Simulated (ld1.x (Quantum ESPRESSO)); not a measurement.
# Pseudopotential generation for Cs: TM, PBE

Aim: build the potential from the settings below, then test how well it stands in for the atom: other configurations, scattering, ghost states and the plane-wave cutoff that it needs.

Program: ld1.x (Quantum ESPRESSO) 7.5. Reference atom: PBE, scalar-relativistic, spherical and spin-unpolarised. All values are calculated.

### Step 1. Settings

Typed settings, in words:

```
element                 : caesium (Cs, Z = 55)
type                    : norm-conserving Troullier–Martins (Kleinman–Bylander form)
frozen core             : [Xe]
valence charge          : 1
reference configuration : 5d0 6s1 6p0
partial waves           : 6p (bound, empty): rc 4.20 bohr; 5d (bound, empty): rc 4.20 bohr; 6s (bound): rc 3.20 bohr
local potential         : the s channel
core correction         : Bessel-smoothed model core inside 2.60 bohr
```

An earlier all-electron run gives the scale for the radii.

All-electron outer shells of the reference configuration (PBE, scalar-relativistic, ld1.x):

| shell | level (eV) | outermost node (bohr) | outermost maximum (bohr) |
| --- | --- | --- | --- |
| 5s | -26.73 | 0.82 | 1.54 |
| 5p | -13.52 | 0.89 | 1.79 |
| 6s | -2.09 | 2.11 | 4.80 |
| 6p | -0.74 | 2.61 | 6.72 |
| 5d | -0.38 | 1.06 | 3.51 |

### Step 2. The generation run

Contents of Cs.in:

```
 &input
   title='Cs', zed=55., rel=1, dft='PBE', iswitch=3,
   config='[Xe] 5d0 6s1 6p0',
   nld=3, rlderiv=4.55, eminld=-2.0, emaxld=5.0, deld=0.02
 /
 &inputp
   pseudotype=2, tm=.true., lloc=0,
   nlcc=.true., new_core_ps=.true., rcore=2.60,
   file_pseudopw='Cs.UPF', file_wfcaegen='ae.wfc', file_wfcncgen='nc.wfc', file_beta='beta', file_chi='chi'
 /
3
6P  2  1   0.00   0.00  4.20  4.20  0.0
5D  3  2   0.00   0.00  4.20  4.20  0.0
6S  1  0   1.00   0.00  3.20  3.20  0.0
 &test
   configts(1)='5d0 6s1 6p0'
 /
```

Launch:

```console
$ ld1.x < Cs.in > Cs.out
```

Output in Cs.out (without the banner and most projector matrices):

```text
     Program LD1 v.7.5
     --------------------------- All-electron run ----------------------------

     Cs
     scalar relativistic calculation

     atomic number is 55.00
     dft =PBE   lsd =0 sic =0 latt =0  beta=0.20 tr2=1.0E-14
     Exchange-correlation= PBE
                           (   1   4   3   4   0   0   0)
     mesh =1251 r(mesh) = 101.25750 a.u. xmin = -7.00 dx = 0.01250
     1 Ry =  13.60569312 eV, c = 137.03599908

     n l     nl                  e(Ry)          e(Ha)          e(eV)
     1 0     1S 1( 2.00)     -2631.2632     -1315.6316    -35800.1590
     2 0     2S 1( 2.00)      -412.7392      -206.3696     -5615.6028
     2 1     2P 1( 6.00)      -370.2338      -185.1169     -5037.2869
     3 0     3S 1( 2.00)       -85.8062       -42.9031     -1167.4532
     3 1     3P 1( 6.00)       -72.1296       -36.0648      -981.3729
     4 0     4S 1( 2.00)       -16.1912        -8.0956      -220.2926
     4 1     4P 1( 6.00)       -11.8194        -5.9097      -160.8113
     3 2     3D 1(10.00)       -52.0614       -26.0307      -708.3317
     5 0     5S 1( 2.00)        -1.9647        -0.9824       -26.7316
     5 1     5P 1( 6.00)        -0.9935        -0.4968       -13.5178
     4 2     4D 1(10.00)        -5.4572        -2.7286       -74.2490
     5 2     5D 1( 0.00)        -0.0282        -0.0141        -0.3837
     6 0     6S 1( 1.00)        -0.1533        -0.0767        -2.0862
     6 1     6P 1( 0.00)        -0.0543        -0.0271        -0.7384

     final scf error:  6.5E-15 reached in  27 iterations

     Etot =  -15573.867606 Ry,   -7786.933803 Ha, -211893.263387 eV

     Ekin =   16409.340735 Ry,    8204.670368 Ha,  223260.454391 eV
     Encl =  -37688.139950 Ry,  -18844.069975 Ha, -512773.266540 eV
     Eh   =    6088.920038 Ry,    3044.460019 Ha,   82843.977482 eV
     Exc  =    -383.988428 Ry,    -191.994214 Ha,   -5224.428720 eV

     normalization and overlap integrals

     s(1S/1S) =  1.000000  <r> =   0.0261  <r2> =    0.0009  r(max) =   0.0169
     s(2S/2S) =  1.000000  <r> =   0.1121  <r2> =    0.0148  r(max) =   0.0947
     s(2P/2P) =  1.000000  <r> =   0.0982  <r2> =    0.0118  r(max) =   0.0765
     s(3S/3S) =  1.000000  <r> =   0.2990  <r2> =    0.1022  r(max) =   0.2739
     s(3P/3P) =  1.000000  <r> =   0.2970  <r2> =    0.1023  r(max) =   0.2672
     s(4S/4S) =  1.000000  <r> =   0.6947  <r2> =    0.5447  r(max) =   0.6409
     s(4P/4P) =  1.000000  <r> =   0.7394  <r2> =    0.6221  r(max) =   0.6738
     s(3D/3D) =  1.000000  <r> =   0.2736  <r2> =    0.0884  r(max) =   0.2215
     s(5S/5S) =  1.000000  <r> =   1.7413  <r2> =    3.4190  r(max) =   1.5375
     s(5P/5P) =  1.000000  <r> =   2.0872  <r2> =    4.9775  r(max) =   1.7863
     s(4D/4D) =  1.000000  <r> =   0.8366  <r2> =    0.8151  r(max) =   0.7172
     s(5D/5D) =  1.000000  <r> =   6.2222  <r2> =   50.4685  r(max) =   3.5084
     s(6S/6S) =  1.000000  <r> =   5.6889  <r2> =   36.9488  r(max) =   4.7954
     s(6P/6P) =  1.000000  <r> =   8.0986  <r2> =   75.1784  r(max) =   6.7205

     ------------------------ End of All-electron run ------------------------

     --------------------- Generating NC pseudopotential ---------------------

      Generating local pot.: lloc=0, matching radius rcloc =   3.2000

      Computing core charge for nlcc:

       r > 2.63 : true rho core
      Core charge pseudized with two Bessel functions
      Integrated core pseudo-charge :  11.45

      Wfc   6P  rcut= 4.232  Using Troullier-Martins method

      Wfc   5D  rcut= 4.232  Using Troullier-Martins method

     ------------------- End of pseudopotential generation -------------------

     [... the all-electron block is printed once more ...]


     Computing logarithmic derivative in   4.53324
     Computing logarithmic derivative in   4.53324
     Computing the partial wave expansion
       no projector for channel:   0
     R is outside the sphere for l=    1 j= 0.00
     R is outside the sphere for l=    2 j= 0.00

     ---------------------- Testing the pseudopotential ----------------------

     Cs
     scalar relativistic calculation

     atomic number is 55.00   valence charge is  1.00
     dft =PBE   lsd =0 sic =0 latt =0  beta=0.20 tr2=1.0E-14
     mesh =1251 r(mesh) = 101.25750 xmin = -7.00 dx = 0.01250

     n l     nl             e AE (Ry)        e PS (Ry)    De AE-PS (Ry)
     3 2     5D   1( 0.00)       -0.02820       -0.02820       -0.00000
     1 0     6S   1( 1.00)       -0.15333       -0.15333        0.00000
     2 1     6P   1( 0.00)       -0.05427       -0.05427       -0.00000

     eps = 4.7E-15  iter =  9

     Etot =  -15573.867606 Ry,   -7786.933803 Ha, -211893.263387 eV
     Etotps =   -10.893755 Ry,      -5.446878 Ha,    -148.217091 eV

     Ekin =       0.103665 Ry,       0.051832 Ha,       1.410430 eV
     Encl =      -0.314451 Ry,      -0.157226 Ha,      -4.278325 eV
     Ehrt =       0.158629 Ry,       0.079314 Ha,       2.158253 eV
     Ecxc =     -10.841597 Ry,      -5.420799 Ha,    -147.507448 eV
     (Ecc =     -10.608093 Ry,      -5.304046 Ha,    -144.330454 eV)

     ---------------------- End of pseudopotential test ----------------------
```

Run time: 1.2 s. Hardware: 1 thread of Neoverse-V1, shared host. This counts the later configuration tests of the new file too.

Partial waves on a coarse radial grid (AE all-electron, PS pseudo):

```tsv
r (bohr)	6s AE	6s PS	6p AE	6p PS
0.210	-0.0816	0.0424	-0.0524	0.0033
0.420	0.0765	0.0795	0.0439	0.0125
0.630	0.1041	0.1071	0.0756	0.0263
0.840	-0.0231	0.1229	0.0134	0.0423
1.050	-0.1428	0.1274	-0.0627	0.0581
1.260	-0.1993	0.1243	-0.1162	0.0716
1.470	-0.1958	0.1182	-0.1408	0.0815
1.680	-0.1507	0.1138	-0.1410	0.0879
1.890	-0.0820	0.1149	-0.1232	0.0914
2.100	-0.0036	0.1243	-0.0936	0.0934
2.310	0.0755	0.1447	-0.0572	0.0955
2.520	0.1497	0.1780	-0.0176	0.0991
2.730	0.2162	0.2232	0.0229	0.1054
2.940	0.2737	0.2743	0.0626	0.1157
3.150	0.3222	0.3222	0.1007	0.1306
3.360	0.3621	0.3621	0.1365	0.1504
3.570	0.3941	0.3941	0.1698	0.1746
3.780	0.4189	0.4189	0.2005	0.2015
3.990	0.4374	0.4374	0.2286	0.2286
4.200	0.4505	0.4505	0.2540	0.2540
4.410	0.4588	0.4588	0.2770	0.2770
4.620	0.4633	0.4633	0.2977	0.2977
4.830	0.4642	0.4642	0.3160	0.3160
5.040	0.4622	0.4622	0.3322	0.3322
5.250	0.4576	0.4576	0.3462	0.3462
5.460	0.4506	0.4506	0.3579	0.3579
```

### Step 3. Testing the new file in other configurations

Contents of Cs.test.in:

```
 &input
   title='Cs', zed=55., rel=1, dft='PBE', iswitch=2,
   config='[Xe] 5d0 6s1 6p0'
 /
 &test
   file_pseudo='Cs.UPF', nconf=5,
   configts(1)='5d0 6s1 6p0',
   configts(2)='5d0 6s0.5 6p0',
   configts(3)='5d0 6s0 6p1',
   configts(4)='5d1 6s0 6p0',
   configts(5)='5d0.5 6s0.5 6p0'
 /
```

Launch:

```console
$ ld1.x < Cs.test.in > Cs.test.out
```

Cs.test.out, the pseudopotential blocks:

```text
     ---------------------- Testing the pseudopotential ----------------------

     Cs
     scalar relativistic calculation

     atomic number is 55.00   valence charge is  1.00
     dft =PBE   lsd =0 sic =0 latt =0  beta=0.20 tr2=1.0E-14
     mesh =1251 r(mesh) = 101.25750 xmin = -7.00 dx = 0.01250

     n l     nl             e AE (Ry)        e PS (Ry)    De AE-PS (Ry)
     3 2     5D   1( 0.00)       -0.02820       -0.02820       -0.00000
     1 0     6S   1( 1.00)       -0.15333       -0.15333        0.00000
     2 1     6P   1( 0.00)       -0.05427       -0.05427       -0.00000

     eps = 4.9E-15  iter =  9

     Etot =  -15573.867606 Ry,   -7786.933803 Ha, -211893.263388 eV
     Etotps =   -10.893755 Ry,      -5.446878 Ha,    -148.217091 eV

     Ekin =       0.103665 Ry,       0.051832 Ha,       1.410430 eV
     Encl =      -0.314451 Ry,      -0.157226 Ha,      -4.278325 eV
     Ehrt =       0.158629 Ry,       0.079314 Ha,       2.158253 eV
     Ecxc =     -10.841597 Ry,      -5.420799 Ha,    -147.507448 eV
     (Ecc =     -10.608093 Ry,      -5.304046 Ha,    -144.330454 eV)

     ---------------------- End of pseudopotential test ----------------------

     ---------------------- Testing the pseudopotential ----------------------

     Cs
     scalar relativistic calculation

     atomic number is 55.00   valence charge is  1.00
     dft =PBE   lsd =0 sic =0 latt =0  beta=0.20 tr2=1.0E-14
     mesh =1251 r(mesh) = 101.25750 xmin = -7.00 dx = 0.01250

     n l     nl             e AE (Ry)        e PS (Ry)    De AE-PS (Ry)
     3 2     5D   1( 0.00)       -0.16437       -0.16522        0.00085
     1 0     6S   1( 0.50)       -0.28179       -0.28250        0.00071
     2 1     6P   1( 0.00)       -0.15685       -0.15692        0.00007

     eps = 2.0E-16  iter =  7

     Etot =  -15573.759516 Ry,   -7786.879758 Ha, -211891.792741 eV
     Etotps =   -10.785571 Ry,      -5.392785 Ha,    -146.745166 eV
     dEtot_ae =       0.108090 Ry
     dEtot_ps =       0.108184 Ry,   Delta E=      -0.000094 Ry

     Ekin =       0.066866 Ry,       0.033433 Ha,       0.909763 eV
     Encl =      -0.156259 Ry,      -0.078129 Ha,      -2.126010 eV
     Ehrt =       0.043561 Ry,       0.021781 Ha,       0.592682 eV
     Ecxc =     -10.739740 Ry,      -5.369870 Ha,    -146.121600 eV
     (Ecc =     -10.608093 Ry,      -5.304046 Ha,    -144.330454 eV)

     ---------------------- End of pseudopotential test ----------------------

     ---------------------- Testing the pseudopotential ----------------------

     Cs
     scalar relativistic calculation

     atomic number is 55.00   valence charge is  1.00
     dft =PBE   lsd =0 sic =0 latt =0  beta=0.20 tr2=1.0E-14
     mesh =1251 r(mesh) = 101.25750 xmin = -7.00 dx = 0.01250

     n l     nl             e AE (Ry)        e PS (Ry)    De AE-PS (Ry)
     3 2     5D   1( 0.00)       -0.08136       -0.08401        0.00265
     1 0     6S   1( 0.00)       -0.19841       -0.20021        0.00180
     2 1     6P   1( 1.00)       -0.09521       -0.09525        0.00004

     eps = 6.8E-15  iter =  9

     Etot =  -15573.766826 Ry,   -7786.883413 Ha, -211891.892202 eV
     Etotps =   -10.792230 Ry,      -5.396115 Ha,    -146.835773 eV
     dEtot_ae =       0.100780 Ry
     dEtot_ps =       0.101525 Ry,   Delta E=      -0.000745 Ry

     Ekin =       0.104389 Ry,       0.052195 Ha,       1.420288 eV
     Encl =      -0.254447 Ry,      -0.127223 Ha,      -3.461924 eV
     Ehrt =       0.116699 Ry,       0.058349 Ha,       1.587765 eV
     Ecxc =     -10.754989 Ry,      -5.377495 Ha,    -146.329083 eV
     (Ecc =     -10.608093 Ry,      -5.304046 Ha,    -144.330454 eV)
     Epseu=      -0.003882 Ry,      -0.001941 Ha,      -0.052819 eV

     ---------------------- End of pseudopotential test ----------------------

     ---------------------- Testing the pseudopotential ----------------------

     Cs
     scalar relativistic calculation

     atomic number is 55.00   valence charge is  1.00
     dft =PBE   lsd =0 sic =0 latt =0  beta=0.20 tr2=1.0E-14
     mesh =1251 r(mesh) = 101.25750 xmin = -7.00 dx = 0.01250

     n l     nl             e AE (Ry)        e PS (Ry)    De AE-PS (Ry)
     3 2     5D   1( 1.00)       -0.04236       -0.04249        0.00013
     1 0     6S   1( 0.00)       -0.16297       -0.16348        0.00051
     2 1     6P   1( 0.00)       -0.06929       -0.06993        0.00064

     eps = 2.3E-15  iter = 12

     Etot =  -15573.744747 Ry,   -7786.872374 Ha, -211891.591804 eV
     Etotps =   -10.770593 Ry,      -5.385296 Ha,    -146.541376 eV
     dEtot_ae =       0.122859 Ry
     dEtot_ps =       0.123163 Ry,   Delta E=      -0.000304 Ry

     Ekin =       0.417413 Ry,       0.208706 Ha,       5.679189 eV
     Encl =      -0.077334 Ry,      -0.038667 Ha,      -1.052183 eV
     Ehrt =       0.137781 Ry,       0.068890 Ha,       1.874600 eV
     Ecxc =     -10.863498 Ry,      -5.431749 Ha,    -147.805427 eV
     (Ecc =     -10.608093 Ry,      -5.304046 Ha,    -144.330454 eV)
     Epseu=      -0.384953 Ry,      -0.192477 Ha,      -5.237556 eV

     ---------------------- End of pseudopotential test ----------------------

     ---------------------- Testing the pseudopotential ----------------------

     Cs
     scalar relativistic calculation

     atomic number is 55.00   valence charge is  1.00
     dft =PBE   lsd =0 sic =0 latt =0  beta=0.20 tr2=1.0E-14
     mesh =1251 r(mesh) = 101.25750 xmin = -7.00 dx = 0.01250

     n l     nl             e AE (Ry)        e PS (Ry)    De AE-PS (Ry)
     3 2     5D   1( 0.50)       -0.03437       -0.03430       -0.00007
     1 0     6S   1( 0.50)       -0.15736       -0.15753        0.00016
     2 1     6P   1( 0.00)       -0.06101       -0.06129        0.00027

     eps = 3.1E-15  iter = 14

     Etot =  -15573.805662 Ry,   -7786.902831 Ha, -211892.420588 eV
     Etotps =   -10.831701 Ry,      -5.415850 Ha,    -147.372798 eV
     dEtot_ae =       0.061945 Ry
     dEtot_ps =       0.062054 Ry,   Delta E=      -0.000110 Ry

     Ekin =       0.265873 Ry,       0.132937 Ha,       3.617388 eV
     Encl =      -0.193739 Ry,      -0.096870 Ha,      -2.635959 eV
     Ehrt =       0.148590 Ry,       0.074295 Ha,       2.021669 eV
     Ecxc =     -10.853640 Ry,      -5.426820 Ha,    -147.671298 eV
     (Ecc =     -10.608093 Ry,      -5.304046 Ha,    -144.330454 eV)
     Epseu=      -0.198784 Ry,      -0.099392 Ha,      -2.704599 eV

     ---------------------- End of pseudopotential test ----------------------
```

The tests as a table, with energies relative to 5d0 6s1 6p0.

| valence configuration | charge | ΔE all-electron (eV) | error AE − PS (meV) |
| --- | --- | --- | --- |
| 5d0 6s0.5 6p0 | +0.5 | 1.471 | -1.3 |
| 5d0 6s0 6p1 | 0 | 1.371 | -10 |
| 5d1 6s0 6p0 | 0 | 1.672 | -4.1 |
| 5d0.5 6s0.5 6p0 | 0 | 0.843 | -1.5 |

### Step 4. Does it scatter like the atom?

Taken from the files of the generation run. The phase is arctan(r·u′/u) with u = r·R, unwrapped, with energies in Ry. A pole is an energy at which the radial function vanishes at the test radius. The pseudo phase is shifted by a multiple of π to meet the all-electron one at the reference energy. Levels narrower than the energy grid can be missing from the poles. The last column is the largest difference on the grid between −1 and +1 Ry.

```tsv
channel	radius (bohr)	reference (Ry)	poles AE	poles PS	window around the reference with phases within 0.05 rad (Ry)	largest difference near zero (rad)
s	4.53	-0.15	-1.96, 0.71, 3.84	0.28, 1.14, 4.25	-1.9 to 0.0	3.034
p	4.53	-0.05	-0.96, 1.30, 4.59	1.14	-0.8 to 0.2	0.119
d	4.53	-0.03	0.31, 2.45	0.32, 3.01	below 0.8	0.085
```

Phases (rad) along the scan:

```tsv
E (Ry)	s AE	s PS	p AE	p PS
-2.00	1.346	-1.743	1.402	-1.728
-1.52	-1.769	-1.776	1.367	-1.751
-1.04	-1.830	-1.836	0.874	-1.787
-0.56	-1.992	-2.001	-1.841	-1.861
-0.08	-3.432	-3.441	-2.109	-2.109
0.40	-4.589	-6.023	-3.952	-4.071
0.88	-4.757	-7.791	-4.587	-4.635
1.36	-4.881	-7.895	-4.726	-4.758
1.84	-5.214	-7.980	-4.821	-4.840
2.32	-7.301	-8.145	-4.990	-4.944
2.80	-7.698	-9.592	-6.428	-5.191
3.28	-7.795	-10.781	-7.622	-6.473
3.76	-7.847	-10.925	-7.764	-7.478
4.24	-7.888	-10.994	-7.823	-7.677
4.72	-7.935	-11.060	-7.864	-7.762
```

### Step 5. Cutoff and ghost test in a Bessel basis

A separate test, outside the generator: the pseudo-atom's Hamiltonian at the reference potential is diagonalised in spherical Bessel functions j_l(qr) that vanish at 20 bohr, with q² up to the cutoff.

All-electron valence levels (Ry): 6p -0.0543, 5d -0.0282, 6s -0.1533. The lowest levels of each channel (Ry) by cutoff; the last column sums, over occupied levels, occupation times the distance from the level at 400 Ry. A positive value at high cutoff is not a bound level.

```tsv
cutoff (Ry)	p #1	p #2	d #1	s #1	f #1	Σ f·Δε (mRy)
6	-12.6472	-0.0535	-0.0245	-0.1505	0.0753	2.8
8	-13.4274	-0.0536	-0.0276	-0.1529	0.0753	0.5
10	-14.5591	-0.0536	-0.0277	-0.1529	0.0753	0.4
12	-14.8425	-0.0536	-0.0277	-0.1530	0.0753	0.3
400	-15.1396	-0.0536	-0.0277	-0.1533	0.0753	0.0
```

The sum stays within 10 mRy from 6 Ry or less and within 1 mRy from 8 Ry. The sum leaves out empty levels, which can need more. Ghost test: ghost state, bound below the all-electron valence or empty levels of the same l: p at -206.0 eV.

### Step 6. What came out

| quantity | value |
| --- | --- |
| cutoffs for 10 and 1 mRy, occupied levels | 6 Ry or less and 8 Ry |
| bound ghosts | p at -205.98 eV |
| largest test error (AE − PS) | -10 meV, for 5d0 6s0 6p1 |
| largest phase difference near zero energy, channels read | 3.034 rad |

What this shows: A bound ghost (p) makes it unfit for use: electrons can fall into a state that the atom doesn't have. By total energies transferability is good: the largest error is 10 meV on 1.4 eV, for 5d0 6s0 6p1. Atomic tests can pass in spite of a ghost, since they solve only for the levels asked. It counts as soft on the atom at that tolerance, with 6 Ry or less needed at the looser tolerance. Of the channels read, s scatters worst near zero energy, by up to 3.03 rad. A step near π is an extra or missing state, not a misfit of shape. The pseudo curves have a pole with no partner nearby in the atom's: s at 0.28 Ry. At positive energy that is a spurious or a displaced resonance. These are tests on the free atom; a crystal test is still owed.
